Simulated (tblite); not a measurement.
# A workflow on C3H10GeSe (SMILES C[Se][CH](C)[GeH3])

We compute the energy (IPEA1-xTB), then a single-point energy (IPEA1-xTB), then a single-point energy (IPEA1-xTB), then the energy (IPEA1-xTB), then a single-point energy (IPEA1-xTB), then a single-point energy (IPEA1-xTB), then a single-point energy (IPEA1-xTB) of C3H10GeSe. The setting varied is the dielectric constant. Input form: a Python script.

The results are computed with tblite 0.8.0.

6 further runs of the same task are left out: 6 set aside as unsound or not needed.

## 1. The molecule

C3H10GeSe: 15 atoms, total charge 0, spin state singlet. As SMILES, `C[Se][CH](C)[GeH3]`. The shape comes from GFN2-xTB, which is rough for such elements, and wasn't checked as a minimum. This is one conformer, not always the lowest.

Bond lengths: C1–Se2 1.948 Å, Se2–C3 1.991 Å, C3–C4 1.518 Å, C3–Ge5 1.985 Å, C1–H6 1.088 Å, C1–H7 1.088 Å, C1–H8 1.087 Å, C3–H9 1.094 Å, C4–H10 1.091 Å, C4–H11 1.090 Å, C4–H12 1.090 Å, Ge5–H13 1.490 Å, Ge5–H14 1.495 Å, Ge5–H15 1.499 Å. Some angles: C1–Se2–C3 97.1°, Se2–C3–C4 109.5°, Se2–C3–Ge5 110.0°, C4–C3–Ge5 111.3°, Se2–C1–H6 109.6°, Se2–C1–H7 109.3°, Se2–C1–H8 107.3°, Se2–C3–H9 104.6°, C4–C3–H9 110.1°, Ge5–C3–H9 111.1°.

## 2. A single-point energy at IPEA1-xTB (ddCOSMO ε = 1.5) (run 1)

Contents of run.py:

```python
import json
import numpy as np
from tblite.interface import Calculator
from tblite.interface import symbols_to_numbers

geometry = """
C     -1.925810    -1.515780    -0.563390
Se    -0.448980    -0.675610    -1.516920
C      0.579610    -0.091390     0.084650
C      2.039860     0.087500    -0.288000
Ge    -0.191080     1.587710     0.809700
H     -2.408470    -0.783970     0.081460
H     -1.546170    -2.350990     0.022100
H     -2.629210    -1.875870    -1.309730
H      0.471030    -0.914590     0.796500
H      2.614620     0.383960     0.590650
H      2.458920    -0.837170    -0.685100
H      2.147770     0.863940    -1.045750
H     -0.057960     2.684590    -0.190650
H     -1.638700     1.446410     1.156790
H      0.534550     1.991270     2.057700
"""
lines = [l.split() for l in geometry.strip().splitlines()]
symbols = [l[0] for l in lines]
numbers = np.array(symbols_to_numbers(symbols))
positions = np.array([l[1:4] for l in lines], float) / 0.529177210903

calculator = Calculator("IPEA1-xTB", numbers, positions, charge=0, uhf=0)
calculator.add("ddX-solvation", 1.5, "cosmo")
result = calculator.singlepoint()

print(f"Energy: {result.get('energy'):.8f} Eh")
eps = np.atleast_2d(result.get("orbital-energies")) * 27.211386
occ = np.atleast_2d(result.get("orbital-occupations"))
filled = occ.sum(axis=0) if eps.shape[0] == 1 else occ[0]
homo = np.nonzero(filled > 0.5)[0].max()
print(f"HOMO {eps[0, homo]:.4f} eV")
if homo + 1 < eps.shape[1]:
    print(f"LUMO {eps[0, homo + 1]:.4f} eV, gap {eps[0, homo + 1] - eps[0, homo]:.4f} eV")
mu = result.get("dipole") * 2.541746
print(f"|mu|: {np.linalg.norm(mu):.4f} D, components " + " ".join(f"{c:.4f}" for c in mu))
q = result.get("charges")
print("Charges:", " ".join(f"{s}{i + 1}={c:+.4f}" for i, (s, c) in enumerate(zip(symbols, q))))
out = {k: np.asarray(result.get(k)).tolist() for k in ("energy", "gradient", "charges", "dipole", "orbital-energies", "orbital-occupations")}
out.update(symbols=symbols, positions=(positions * 0.529177210903).tolist())
json.dump(out, open("results.json", "w"))
```

Run with:

```
$ python run.py
```

What it wrote:

```text
------------------------------------------------------------
  cycle        total energy    energy error   density error
------------------------------------------------------------
      1     -18.62475443791  -1.8873097E+01   4.1220968E-01
      2     -18.62258573395   2.1687040E-03   2.4208936E-01
      3     -18.52616264402   9.6423090E-02   1.0596541E-01
      4     -18.63257639758  -1.0641375E-01   1.5547451E-02
      5     -18.63365457319  -1.0781756E-03   4.7405846E-03
      6     -18.63376644177  -1.1186859E-04   1.6411789E-03
      7     -18.63376881668  -2.3749077E-06   9.9581276E-04
      8     -18.63377255725  -3.7405713E-06   5.6988926E-04
      9     -18.63377381965  -1.2624017E-06   1.4427295E-04
     10     -18.63377387109  -5.1440107E-08   9.1017542E-05
     11     -18.63377391128  -4.0186606E-08   1.2822239E-05
------------------------------------------------------------

 total:                                   0.282 sec
Energy: -18.63377391 Eh
HOMO -11.2306 eV
LUMO -6.7282 eV, gap 4.5024 eV
|mu|: 2.5982 D, components 0.4402 -2.5171 0.4698
Charges: C1=-0.0402 Se2=+0.0200 C3=+0.0141 C4=-0.0418 Ge5=-0.4405 H6=+0.0483 H7=+0.0429 H8=+0.0469 H9=+0.0709 H10=+0.0571 H11=+0.0429 H12=+0.0544 H13=+0.0444 H14=+0.0425 H15=+0.0382
```

Run time: 0.45 s. Hardware: 1 thread of Arm Neoverse V1, shared host.

## 3. A single-point energy at IPEA1-xTB (ddCOSMO ε = 2) (run 2)

Contents of run.py:

```python
# IPEA1-xTB single point
import json
import numpy as np
from tblite.interface import Calculator

symbols = ["C", "Se", "C", "C", "Ge", "H", "H", "H", "H", "H", "H", "H", "H", "H", "H"]
numbers = np.array([6, 34, 6, 6, 32, 1, 1, 1, 1, 1, 1, 1, 1, 1, 1])
positions = np.array([
    [-1.925810, -1.515780, -0.563390],
    [-0.448980, -0.675610, -1.516920],
    [0.579610, -0.091390, 0.084650],
    [2.039860, 0.087500, -0.288000],
    [-0.191080, 1.587710, 0.809700],
    [-2.408470, -0.783970, 0.081460],
    [-1.546170, -2.350990, 0.022100],
    [-2.629210, -1.875870, -1.309730],
    [0.471030, -0.914590, 0.796500],
    [2.614620, 0.383960, 0.590650],
    [2.458920, -0.837170, -0.685100],
    [2.147770, 0.863940, -1.045750],
    [-0.057960, 2.684590, -0.190650],
    [-1.638700, 1.446410, 1.156790],
    [0.534550, 1.991270, 2.057700],
]) / 0.529177210903

xtb = Calculator("IPEA1-xTB", numbers, positions, charge=0, uhf=0)
xtb.add("ddX-solvation", 2, "cosmo")
result = xtb.singlepoint()

print(f"Energy: {result.get('energy') * 27.211386:.8f} eV")
eps = np.atleast_2d(result.get("orbital-energies")) * 27.211386
occ = np.atleast_2d(result.get("orbital-occupations"))
filled = occ.sum(axis=0) if eps.shape[0] == 1 else occ[0]
homo = np.nonzero(filled > 0.5)[0].max()
print("  MO   occupation   energy/eV")
for i in range(max(0, homo - 4), min(eps.shape[1], homo + 5)):
    print(f"{i + 1:4d} {filled[i]:10.4f} {eps[0, i]:12.4f}")
mu = result.get("dipole") * 2.541746
print(f"Dipole moment: {np.linalg.norm(mu):.4f} D, components " + " ".join(f"{c:.4f}" for c in mu))
q = result.get("charges")
print("Charges:", " ".join(f"{s}{i + 1}={c:+.4f}" for i, (s, c) in enumerate(zip(symbols, q))))
out = {k: np.asarray(result.get(k)).tolist() for k in ("energy", "gradient", "charges", "dipole", "orbital-energies", "orbital-occupations")}
out.update(symbols=symbols, positions=(positions * 0.529177210903).tolist())
json.dump(out, open("results.json", "w"))
```

Run with:

```
$ python run.py
```

What it wrote:

```text
------------------------------------------------------------
  cycle        total energy    energy error   density error
------------------------------------------------------------
      1     -18.62589158873  -1.8874234E+01   4.1220968E-01
      2     -18.62362057795   2.2710108E-03   2.4206399E-01
      3     -18.53118426478   9.2436313E-02   1.0433255E-01
      4     -18.63317031080  -1.0198605E-01   1.5323763E-02
      5     -18.63422494563  -1.0546348E-03   4.6167527E-03
      6     -18.63433364882  -1.0870318E-04   1.5565867E-03
      7     -18.63433598348  -2.3346647E-06   8.6894744E-04
      8     -18.63433880129  -2.8178120E-06   4.8257195E-04
      9     -18.63433965579  -8.5449712E-07   1.4441389E-04
     10     -18.63433971210  -5.6303556E-08   8.5786795E-05
     11     -18.63433974682  -3.4724042E-08   1.4278057E-05
------------------------------------------------------------

 total:                                   0.278 sec
Energy: -507.06621171 eV
  MO   occupation   energy/eV
  12     2.0000     -14.0715
  13     2.0000     -13.6043
  14     2.0000     -13.3867
  15     2.0000     -12.8314
  16     2.0000     -11.2152
  17     0.0000      -6.7040
  18     0.0000      -6.4785
  19     0.0000      -5.5247
  20     0.0000      -4.9052
Dipole moment: 2.6694 D, components 0.4438 -2.5963 0.4339
Charges: C1=-0.0398 Se2=+0.0212 C3=+0.0146 C4=-0.0414 Ge5=-0.4444 H6=+0.0483 H7=+0.0446 H8=+0.0483 H9=+0.0725 H10=+0.0576 H11=+0.0451 H12=+0.0547 H13=+0.0422 H14=+0.0406 H15=+0.0358
```

Run time: 0.44 s. Hardware: 1 thread of Arm Neoverse V1, shared host.

Runs 3 to 6 aren't shown in full; the table further down has their settings and results.

## 4. A single-point energy at IPEA1-xTB (ddCOSMO ε = 80) (run 7)

Contents of xtb_job.py:

```python
import json
import numpy as np
from tblite.interface import Calculator

symbols = ["C", "Se", "C", "C", "Ge", "H", "H", "H", "H", "H", "H", "H", "H", "H", "H"]
numbers = np.array([6, 34, 6, 6, 32, 1, 1, 1, 1, 1, 1, 1, 1, 1, 1])
positions = np.array([
    [-1.925810, -1.515780, -0.563390],
    [-0.448980, -0.675610, -1.516920],
    [0.579610, -0.091390, 0.084650],
    [2.039860, 0.087500, -0.288000],
    [-0.191080, 1.587710, 0.809700],
    [-2.408470, -0.783970, 0.081460],
    [-1.546170, -2.350990, 0.022100],
    [-2.629210, -1.875870, -1.309730],
    [0.471030, -0.914590, 0.796500],
    [2.614620, 0.383960, 0.590650],
    [2.458920, -0.837170, -0.685100],
    [2.147770, 0.863940, -1.045750],
    [-0.057960, 2.684590, -0.190650],
    [-1.638700, 1.446410, 1.156790],
    [0.534550, 1.991270, 2.057700],
]) / 0.5291772

calc = Calculator("IPEA1-xTB", numbers, positions, charge=0, uhf=0)
calc.add("ddX-solvation", 80, "cosmo")
wfn = calc.singlepoint()

print(f"E(total): {wfn.get('energy') * 27.211386:.8f} eV")
eps = np.atleast_2d(wfn.get("orbital-energies")) * 27.211386
occ = np.atleast_2d(wfn.get("orbital-occupations"))
filled = occ.sum(axis=0) if eps.shape[0] == 1 else occ[0]
homo = np.nonzero(filled > 0.5)[0].max()
print(f"HOMO {eps[0, homo]:.4f} eV")
if homo + 1 < eps.shape[1]:
    print(f"LUMO {eps[0, homo + 1]:.4f} eV, gap {eps[0, homo + 1] - eps[0, homo]:.4f} eV")
mu = wfn.get("dipole") * 2.541746
print(f"dipole: {np.linalg.norm(mu):.4f} D, components " + " ".join(f"{c:.4f}" for c in mu))
q = wfn.get("charges")
print("Charges:", " ".join(f"{s}{i + 1}={c:+.4f}" for i, (s, c) in enumerate(zip(symbols, q))))
out = {k: np.asarray(wfn.get(k)).tolist() for k in ("energy", "gradient", "charges", "dipole", "orbital-energies", "orbital-occupations")}
out.update(symbols=symbols, positions=(positions * 0.529177210903).tolist())
json.dump(out, open("results.json", "w"))
```

Run with:

```
$ python xtb_job.py
```

What it wrote:

```text
------------------------------------------------------------
  cycle        total energy    energy error   density error
------------------------------------------------------------
      1     -18.63029892975  -1.8878642E+01   4.1220967E-01
      2     -18.62790591624   2.3930135E-03   2.4200288E-01
      3     -18.54828445021   7.9621466E-02   9.8777226E-02
      4     -18.63600937926  -8.7724929E-02   1.4546269E-02
      5     -18.63697185825  -9.6247899E-04   4.0977569E-03
      6     -18.63707245993  -1.0060169E-04   1.3458350E-03
      7     -18.63707761130  -5.1513637E-06   5.6057064E-04
      8     -18.63707818811  -5.7681435E-07   2.0233590E-04
      9     -18.63707822487  -3.6755690E-08   7.0060069E-05
     10     -18.63707825291  -2.8044841E-08   2.3554502E-05
     11     -18.63707825482  -1.9085604E-09   5.2590088E-06
------------------------------------------------------------

 total:                                   0.273 sec
E(total): -507.14073030 eV
HOMO -11.1341 eV
LUMO -6.5877 eV, gap 4.5464 eV
dipole: 3.0404 D, components 0.4627 -2.9948 0.2474
Charges: C1=-0.0373 Se2=+0.0285 C3=+0.0172 C4=-0.0395 Ge5=-0.4633 H6=+0.0472 H7=+0.0534 H8=+0.0549 H9=+0.0811 H10=+0.0598 H11=+0.0560 H12=+0.0559 H13=+0.0311 H14=+0.0313 H15=+0.0237
```

Wall time 0.42 s (1 thread of Arm Neoverse V1, shared host).

## 5. The series

```csv
run,level,dielectric constant,energy (Eh),dipole moment (D),HOMO energy (eV),LUMO energy (eV),wall time
1,IPEA1-xTB (ddCOSMO ε = 1.5),1.5,-18.633774,2.60,-11.23,-6.73,0.45 s
2,IPEA1-xTB (ddCOSMO ε = 2),2,-18.634340,2.67,-11.22,-6.70,0.44 s
3,IPEA1-xTB (ddCOSMO ε = 4),4,-18.635473,2.82,-11.18,-6.66,0.44 s
4,IPEA1-xTB (ddCOSMO ε = 8),8,-18.636231,2.92,-11.16,-6.62,0.45 s
5,IPEA1-xTB (ddCOSMO ε = 20),20,-18.636775,3.00,-11.14,-6.60,0.44 s
6,IPEA1-xTB (ddCOSMO ε = 40),40,-18.636975,3.03,-11.14,-6.59,0.44 s
7,IPEA1-xTB (ddCOSMO ε = 80),80,-18.637078,3.04,-11.13,-6.59,0.42 s
```

## 6. Summary of results

| quantity | value |
| --- | --- |
| run 7, IPEA1-xTB: total energy | -18.63708 Eh |
| run 7, IPEA1-xTB: dipole moment | 3.04 D |
| run 7, IPEA1-xTB: HOMO energy | -11.13 eV |
| run 7, IPEA1-xTB: LUMO energy | -6.59 eV |
| run 7, IPEA1-xTB: HOMO–LUMO gap | 4.55 eV |
| run 7, IPEA1-xTB: largest force on an atom | 0.841 eV/Å |

In words: Over the runs the total energy spans 0.090 eV. All runs together took 3.1 s, the longest 0.45 s.
